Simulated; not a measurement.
# Al3As2N: how the settings move a single-point run, part 2 of 2

Question: which choices in the input matter for Al3As2N? The cell is built on a prototype (ordering on zincblende) and needn't be the phase found in nature.

Reference level DFT, r2SCAN, plane waves, PAW.

## (6) A look at that input

The run converged and reported no error, with warnings (force scf threshold loose, stress scf threshold loose). Its log warns: «scf.convergence.dr2_threshold = 1e-4 eV is looser than this run's default, which is 1e-7 eV or tighter. The error in the forces grows as the threshold's square root ...»

Look at the input: scf.convergence.dr2_threshold is 0.0001. The tolerance lets an unconverged density pass as converged.

The way back: delete scf.convergence.dr2_threshold (the default then holds).

Same state: the changed convergence setting leaves the energy within 0.5 meV/atom.

## (7) Variant: ecutrho_ratio 8

Input file input.yaml:

```yaml
crystal:
  lattice:
    - [-1.8471853251, 5.6102975666, 2.5738004094]
    - [1.8471853251, -5.6102975666, 2.5738004094]
    - [1.8471853251, 5.6102975666, -2.5738004094]
  atoms:
    - { symbol: "N", position: [-0.001262832, -0.001262832, 0.0] }
    - { symbol: Al, position: [0.182362574, 0.682362574, 0.5] }
    - { symbol: As, position: [0.3325233411, -0.0046055604, 0.3371289015] }
    - { symbol: Al, position: [0.6493797386, 0.7890556895, 0.8603240492] }
    - { symbol: As, position: [0.6582655381, -0.0046055604, 0.6628710985] }
    - { symbol: Al, position: [0.9287316403, 0.7890556895, 0.1396759508] }
kpoints:
  mp_grid: { grid: [6, 6, 6] }
hamiltonian:
  xc: r2scan
scf:
  occupations: { method: fermi_dirac, width: 0.02 }
  n_extra_bands: 5
  max_iter: 65
output:
  forces: true
  stress: true
  eigenvalues: true
basis:
  ecutrho_ratio: 8
```

Run with:

```bash
$ dft run input.yaml --threads 4 --pin off --max-ram 4608MiB --backend cpu --events-out ev --progress --plain --runs-dir out
```

The program printed, cut to the lines that bear on the results:

```text
Warning: RAYON_NUM_THREADS=4 ignored (pool sized by the plan → 4); use --threads N
[...]
scf.n_extra_bands = 5 over 22 filled bands (N_el = 44.0): the run solves 27 bands
[...]
Pseudopotentials: kind: paw
Pseudopotential: N, paw, valence charge 5, recommended cutoff 500 eV (meta_gga), N.paw
Pseudopotential: Al, paw, valence charge 3, recommended cutoff 500 eV (meta_gga), Al.paw
Pseudopotential: As, paw, valence charge 15, recommended cutoff 500 eV (meta_gga), As.paw
Functional definition: r2SCAN
[...]
Crystal: 6 atoms, lattice volume = 106.692 Å³
Basis set: ecut = 500 eV, 2719 PW (Γ), FFT grids on a1+a2, a2+a3, a3, exchange–correlation on 216×160×288 points (64 copies of the dense FFT grid, shifted against one another)
Bands: 27, of which v1, the nominal top of the filled ones, is band 22 counted from 1 (21 counted from 0)
Symmetry: 4 space group operations
[...]
SCF iter   8: F=-11739.562446 eV  HF=-11739.562446 eV  |F-HF|=7.48e-10  |Δ(HF+E_count)|=   3.04e-8  Δρ=2.81e-6  dr2=1.01e-8  dr2_τ=1.24e-10  ethr=2.27e-10  ⟨swp⟩=9.4  Hψ=5189  notcnv=0
[...]
SCF converged after 8 iterations
Free energy (F): -11739.562446 eV
[...]
E sigma→0 (E₀):  -11739.562442 eV
Entropy (-TS):   -0.000007 eV (-0.001 meV/atom)
Fermi energy:    8.118241 eV
[...]
--- Forces (eV/Å), atoms counted from 1 ---
  atom   1  N      0.00000000     0.00000000    -0.00337151
  atom   2  Al     0.00000000     0.00000000     0.00554753
  atom   3  As     0.00000000     0.00165593     0.00191675
  atom   4  Al    -0.00000000    -0.00226729    -0.00300308
  atom   5  As    -0.00000000    -0.00165593     0.00191675
  atom   6  Al     0.00000000     0.00226729    -0.00300308
[...]
--- Stress (GPa, compression-positive) ---
        0.084186       0.000000       0.000000
        0.000000      -0.009736       0.000000
        0.000000       0.000000      -0.030800
  P = ⅓ Tr σ = 0.0145 GPa (0.145 kbar)
--- Band table (eV; the first three rows and the last of 46) ---
[... band rows left out ...]
[...]
```

Run time: 19 s. Hardware: 4 threads of Arm Neoverse N1, shared host; peak memory 1.2 GiB.

Changing the numerical grids leaves the energy as it was (0.0 meV/atom).

## (8) Variant: xc pbesol

Input file input.yaml:

```yaml
crystal:
  lattice:
    - [-1.8471853251, 5.6102975666, 2.5738004094]
    - [1.8471853251, -5.6102975666, 2.5738004094]
    - [1.8471853251, 5.6102975666, -2.5738004094]
  atoms:
    - { symbol: "N", position: [-0.001262832, -0.001262832, 0.0] }
    - { symbol: Al, position: [0.182362574, 0.682362574, 0.5] }
    - { symbol: As, position: [0.3325233411, -0.0046055604, 0.3371289015] }
    - { symbol: Al, position: [0.6493797386, 0.7890556895, 0.8603240492] }
    - { symbol: As, position: [0.6582655381, -0.0046055604, 0.6628710985] }
    - { symbol: Al, position: [0.9287316403, 0.7890556895, 0.1396759508] }
kpoints:
  mp_grid: { grid: [6, 6, 6] }
hamiltonian:
  xc: pbesol
scf:
  occupations: { method: fermi_dirac, width: 0.02 }
  n_extra_bands: 5
output:
  forces: true
  stress: true
  eigenvalues: true
```

Run with:

```bash
$ dft run input.yaml --threads 4 --pin off --max-ram 4608MiB --backend cpu --events-out ev --progress --plain --runs-dir out
```

The program printed, cut to the lines that bear on the results:

```text
Warning: RAYON_NUM_THREADS=4 ignored (pool sized by the plan → 4); use --threads N
[...]
scf.n_extra_bands = 5 over 22 filled bands (N_el = 44.0): the run solves 27 bands
[...]
Pseudopotentials: kind: paw
Pseudopotential: N, paw, valence charge 5, recommended cutoff 420 eV (normal), N.paw
Pseudopotential: Al, paw, valence charge 3, recommended cutoff 420 eV (normal), Al.paw
Pseudopotential: As, paw, valence charge 15, recommended cutoff 420 eV (normal), As.paw
Functional definition: PBEsol
[...]
Crystal: 6 atoms, lattice volume = 106.692 Å³
Basis set: ecut = 420 eV, 2085 PW (Γ), FFT grids on a1+a2, a2+a3, a3, exchange–correlation on 72×50×90 points (8 copies of the dense FFT grid, shifted against one another)
Bands: 27, of which v1, the nominal top of the filled ones, is band 22 counted from 1 (21 counted from 0)
Symmetry: 4 space group operations
[...]
SCF iter   7: F=-11581.631082 eV  HF=-11581.631082 eV  |F-HF|=5.97e-9  |Δ(HF+E_count)|=   2.18e-7  Δρ=2.91e-6  dr2=1.05e-8  ethr=2.27e-10  ⟨swp⟩=8.1  Hψ=5096  notcnv=0
[...]
SCF converged after 7 iterations
Free energy (F): -11581.631082 eV
[...]
E sigma→0 (E₀):  -11581.630828 eV
Entropy (-TS):   -0.000510 eV (-0.085 meV/atom)
Fermi energy:    7.993593 eV
[...]
--- Forces (eV/Å), atoms counted from 1 ---
  atom   1  N      0.00000000     0.00000000     0.13388475
  atom   2  Al    -0.00000000     0.00000000    -0.19899417
  atom   3  As    -0.00000000    -0.03953117    -0.05874546
  atom   4  Al     0.00000000     0.06222082     0.09130439
  atom   5  As    -0.00000000     0.03953117    -0.05874546
  atom   6  Al     0.00000000    -0.06222082     0.09130439
[...]
--- Stress (GPa, compression-positive) ---
       -0.242485       0.000000       0.000000
        0.000000      -0.007607       0.000000
        0.000000       0.000000      -0.090137
  P = ⅓ Tr σ = -0.1134 GPa (-1.134 kbar)
--- Band table (eV; the first three rows and the last of 46) ---
[... band rows left out ...]
[...]
```

Run time: 5.9 s. Hardware: 4 threads of Arm Neoverse N1, shared host; peak memory 0.48 GiB.

After a change of functional the difference of the totals has no physical meaning; the gap on the mesh closes (it was 0.24 eV) and the largest force goes from 0.01 to 0.20 eV/Å.

## (9) Variant: occupations.method methfessel_paxton, occupations.width 0.05

Input file input.yaml:

```yaml
crystal:
  lattice:
    - [-1.8471853251, 5.6102975666, 2.5738004094]
    - [1.8471853251, -5.6102975666, 2.5738004094]
    - [1.8471853251, 5.6102975666, -2.5738004094]
  atoms:
    - { symbol: "N", position: [-0.001262832, -0.001262832, 0.0] }
    - { symbol: Al, position: [0.182362574, 0.682362574, 0.5] }
    - { symbol: As, position: [0.3325233411, -0.0046055604, 0.3371289015] }
    - { symbol: Al, position: [0.6493797386, 0.7890556895, 0.8603240492] }
    - { symbol: As, position: [0.6582655381, -0.0046055604, 0.6628710985] }
    - { symbol: Al, position: [0.9287316403, 0.7890556895, 0.1396759508] }
kpoints:
  mp_grid: { grid: [6, 6, 6] }
hamiltonian:
  xc: r2scan
scf:
  occupations: { method: methfessel_paxton, width: 0.05 }
  n_extra_bands: 5
output:
  forces: true
  stress: true
  eigenvalues: true
```

Run with:

```bash
$ dft run input.yaml --threads 4 --pin off --max-ram 4608MiB --backend cpu --events-out ev --progress --plain --runs-dir out
```

The program printed, cut to the lines that bear on the results:

```text
Warning: RAYON_NUM_THREADS=4 ignored (pool sized by the plan → 4); use --threads N
[...]
scf.n_extra_bands = 5 over 22 filled bands (N_el = 44.0): the run solves 27 bands
[...]
Pseudopotentials: kind: paw
Pseudopotential: N, paw, valence charge 5, recommended cutoff 500 eV (meta_gga), N.paw
Pseudopotential: Al, paw, valence charge 3, recommended cutoff 500 eV (meta_gga), Al.paw
Pseudopotential: As, paw, valence charge 15, recommended cutoff 500 eV (meta_gga), As.paw
Functional definition: r2SCAN
[...]
Crystal: 6 atoms, lattice volume = 106.692 Å³
Basis set: ecut = 500 eV, 2719 PW (Γ), FFT grids on a1+a2, a2+a3, a3, exchange–correlation on 160×108×192 points (64 copies of the dense FFT grid, shifted against one another)
Bands: 27, of which v1, the nominal top of the filled ones, is band 22 counted from 1 (21 counted from 0)
Symmetry: 4 space group operations
[...]
E sigma→0 (E₀):  -11739.562457 eV
Entropy (-TS):   0.000005 eV (0.001 meV/atom)
Fermi energy:    8.117664 eV
Step filling:    the computed levels leave a gap of 0.2356 eV = 4.7 smearing widths at the electron count; against every level under it full and every level over it empty, smearing changes F+E_penalty+E_count by +4.33e-4 meV and its σ→0 estimate by -8.48e-4 meV
[...]
--- Forces (eV/Å), atoms counted from 1 ---
  atom   1  N      0.00000000     0.00000000    -0.00337982
  atom   2  Al     0.00000000     0.00000000     0.00569064
  atom   3  As     0.00000000     0.00168929     0.00198063
  atom   4  Al    -0.00000000    -0.00233045    -0.00313405
  atom   5  As    -0.00000000    -0.00168929     0.00198063
  atom   6  Al     0.00000000     0.00233045    -0.00313405
[...]
--- Stress (GPa, compression-positive) ---
        0.084356       0.000000       0.000000
        0.000000      -0.009852       0.000000
        0.000000       0.000000      -0.031376
  P = ⅓ Tr σ = 0.0144 GPa (0.144 kbar)
--- Band table (eV; the first three rows and the last of 46) ---
[... band rows left out ...]
[...]
```

Wall time 17 s (4 threads of Arm Neoverse N1, shared host); peak memory 0.66 GiB.

Changing the smearing hardly moves the energy: 0.0 meV/atom.

## (10) All runs together

What follows sums up all 2 parts.

| run | ending | energy change | pressure (GPa) | gap (eV) | force (eV/Å) | cycles | time |
| --- | --- | --- | --- | --- | --- | --- | --- |
| reference | converged | 0 | 0.0 | 0.24 | 0.01 | 8 | 22 s |
| 1: occupations.method gaussian, occupations.width 0.5 | converged | +0.6 meV/atom (σ→0) | 0.0 | 0.26 | 0.05 | 8 | 17 s |
| 2: xc_grid 3 | converged | 0.0 meV/atom | 0.0 | 0.24 | 0.01 | 8 | 16 s |
| 3: dr2_threshold 0.0001 | converged | 0.0 meV/atom | 0.0 | 0.24 | 0.01 | 6 | 17 s |
| 4: ecutrho_ratio 8 | converged | 0.0 meV/atom | 0.0 | 0.24 | 0.01 | 8 | 19 s |
| 5: xc pbesol | converged | not comparable | -0.1 | 0.00 | 0.20 | 7 | 5.9 s |
| 6: occupations.method methfessel_paxton, occupations.width 0.05 | converged | 0.0 meV/atom (σ→0) | 0.0 | 0.24 | 0.01 | 8 | 17 s |

Times don't compare one to one where runs were asked for different outputs or read a saved state (see the inputs); cycles may leave out searches for a lower state.

Residual by cycle in the longest SCF loop of each run; runs are numbered as in the table. The quantity is the density residual dr2, in eV.

| cycle | reference | run 1 | run 2 | run 3 | run 4 | run 5 | run 6 |
| --- | --- | --- | --- | --- | --- | --- | --- |
| 1 | 0.0625 | 0.0549 | 0.0625 | 0.0625 | 0.0625 | 0.0345 | 0.0625 |
| 2 | 0.0196 | 0.0256 | 0.0196 | 0.0196 | 0.0196 | 0.00388 | 0.0196 |
| 3 | 0.0026 | 0.00566 | 0.0026 | 0.0026 | 0.00258 | 0.00129 | 0.00261 |
| 4 | 2.0e-4 | 5.4e-4 | 2.0e-4 | 2.0e-4 | 2.0e-4 | 3.6e-5 | 2.0e-4 |
| 5 | 4.1e-5 | 1.7e-4 | 4.1e-5 | 4.1e-5 | 4.0e-5 | 7.5e-6 | 4.1e-5 |
| 6 | 4.0e-6 | 1.8e-5 | 4.0e-6 | 4.0e-6 | 4.0e-6 | 4.4e-7 | 4.0e-6 |
| 7 | 2.0e-7 | 1.8e-6 | 2.0e-7 | - | 2.0e-7 | 1.0e-8 | 2.0e-7 |
| 8 | 1.0e-8 | 7.6e-8 | 1.0e-8 | - | 1.0e-8 | - | 1.0e-8 |

What this shows: Of the variants the dearest is «ecutrho_ratio 8» (19 s), the cheapest «xc pbesol» (5.9 s), on a shared host.
